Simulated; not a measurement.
# C2H6Ge + H2: a complex and its separated parts

Aim: how far the complex at one end of a reaction step lies below its separated, relaxed parts, level by level.

Program: an electronic-structure code, Gaussian basis. Level of theory: PBE0-D4/def2-TZVP structures, single points in def2-TZVPP, no counterpoise correction. These are calculated values, not measurements.

Levels: SPW92, PBE-D4, BLYP-D4, r2SCAN-D4, B97M-V, PBE0-D4, B3LYP-D4, r2SCAN0-D4, BHLYP-D4, CAM-B3LYP-D4, wB97X-V, wB97M-V, B2PLYP, PBE-QIDH, RPA on PBE, Hartree-Fock, MP2, CCSD, CCSD(T).

Cores are frozen in the correlated methods. Filled d shells of the heavier atoms are correlated. B3LYP uses VWN-RPA correlation. B2PLYP carries no dispersion term here.

21 further runs of the same task are left out: 21 set aside as unsound or not needed.

### Step 1. Starting geometry

The complex: 11 atoms, charge 0, spin multiplicity 1.

Atoms are counted from 1 here; the program's logs count them from 0.

Bond lengths: Ge1–C2 2.005 Å, Ge1–H5 1.597 Å, C2–C3 1.519 Å, C2–H7 1.101 Å, C2–H8 1.095 Å, C3–H9 1.094 Å, C3–H10 1.092 Å, C3–H11 1.095 Å, H4–H6 0.777 Å. Angles: C2–Ge1–H5 95.5°, Ge1–C2–C3 119.8°, Ge1–C2–H7 101.4°, Ge1–C2–H8 108.0°, C3–C2–H7 110.1°, C3–C2–H8 111.4°, H7–C2–H8 104.8°, C2–C3–H9 111.3°, C2–C3–H10 111.2°, C2–C3–H11 112.2°, H9–C3–H10 107.1°, H9–C3–H11 107.0°, H10–C3–H11 107.8°.

As a file:

```xyz
11
charge 0, multiplicity 1
Ge   -1.19856    1.00593    0.99691
C     0.62447    0.63636    0.24793
C     0.78971   -0.37816   -0.87074
H    -1.45126   -1.08710    0.85848
H    -1.99042    0.63329   -0.33885
H    -1.48052   -0.91845    1.61637
H     0.92225    1.63708   -0.10259
H     1.29625    0.42118    1.08519
H     0.55336   -1.38994   -0.52786
H     0.12083   -0.15789   -1.70592
H     1.81380   -0.40230   -1.25883
```

Its parts: C2H6Ge holds atoms 1, 2, 3, 5, 7, 8, 9, 10, 11; H2 holds atoms 4, 6. Each part counts its atoms afresh in its own runs.

### Step 2. Relaxing C2H6Ge alone

Input file relax-a/in.yaml:

```yaml
crystal:
  periodic: [false, false, false]
  atoms:
    - {symbol: Ge, position_ang: [-1.198557, 1.005934, 0.996914]}
    - {symbol: C, position_ang: [0.624467, 0.636355, 0.247930]}
    - {symbol: C, position_ang: [0.789706, -0.378157, -0.870738]}
    - {symbol: H, position_ang: [-1.990418, 0.633294, -0.338847]}
    - {symbol: H, position_ang: [0.922248, 1.637075, -0.102593]}
    - {symbol: H, position_ang: [1.296249, 0.421183, 1.085187]}
    - {symbol: H, position_ang: [0.553357, -1.389945, -0.527862]}
    - {symbol: H, position_ang: [0.120825, -0.157893, -1.705919]}
    - {symbol: H, position_ang: [1.813805, -0.402295, -1.258828]}
basis:
  gaussian: {orbitals: def2-TZVP}
hamiltonian: {xc: pbe0, dispersion: d4}
relax: {f_tol: 0.005, max_steps: 200}
```

The command line of these runs was not kept.

After this run come: Relaxing H2 alone; wB97M-V/def2-TZVPP; CCSD(T)/def2-TZVPP; Vibrations of C2H6Ge; Vibrations of H2.

Q: Predict the outcome of this session. Wanted: complex less parts, CCSD(T)/def2-TZVPP; with zero-point energy; largest T1 diagnostic.

As calculated:

| quantity | value |
| --- | --- |
| complex less parts, CCSD(T)/def2-TZVPP | -2.96 kcal/mol |
| with zero-point energy | +0.44 kcal/mol |
| largest T1 diagnostic | 0.011 |

At CCSD(T) the complex lies 2.96 kcal/mol below its parts. Among the functionals BHLYP-D4 lands nearest to CCSD(T) (+0.10 kcal/mol) and SPW92 farthest (-9.42 kcal/mol). By rung, the mean size of the error is: LDA 9.42, GGA 1.74, meta-GGA 1.62, hybrid 1.34, range-separated hybrid 0.71, double hybrid 0.99 kcal/mol. PBE-D4 gives a relative energy 3.15 kcal/mol too low, an error of 107 % of the reference. No counterpoise was applied, and triple zeta lacks some correlation, so the CCSD(T) reference has a basis error of its own, and close matches with it are partly luck. The restricted Hartree–Fock reference is unstable towards an unrestricted one at one or more of these structures.

Run times: 135 of the runs behind this (inputs of 2 to 11 atoms) took 0.05 s to 1.7 min of wall time each (median 1.9 s), on 4 threads (processor not recorded). Of these: BLYP-D4/def2-TZVPP (7 runs), 0.1 to 1.7 s each; B3LYP-D4/def2-TZVPP (7 runs), 0.1 to 2.1 s each; PBE0-D4/def2-TZVPP (7 runs), 0.1 to 2.3 s each; r2SCAN-D4/def2-TZVPP (7 runs), 0.3 to 3.6 s each; wB97M-V/def2-TZVPP (7 runs), 0.15 to 7 s each; PBE0-D4/def2-TZVP vibrational analysis (7 runs), 0.2 s to 1.7 min each. Each time covers all that its run computed. The program was a development build.
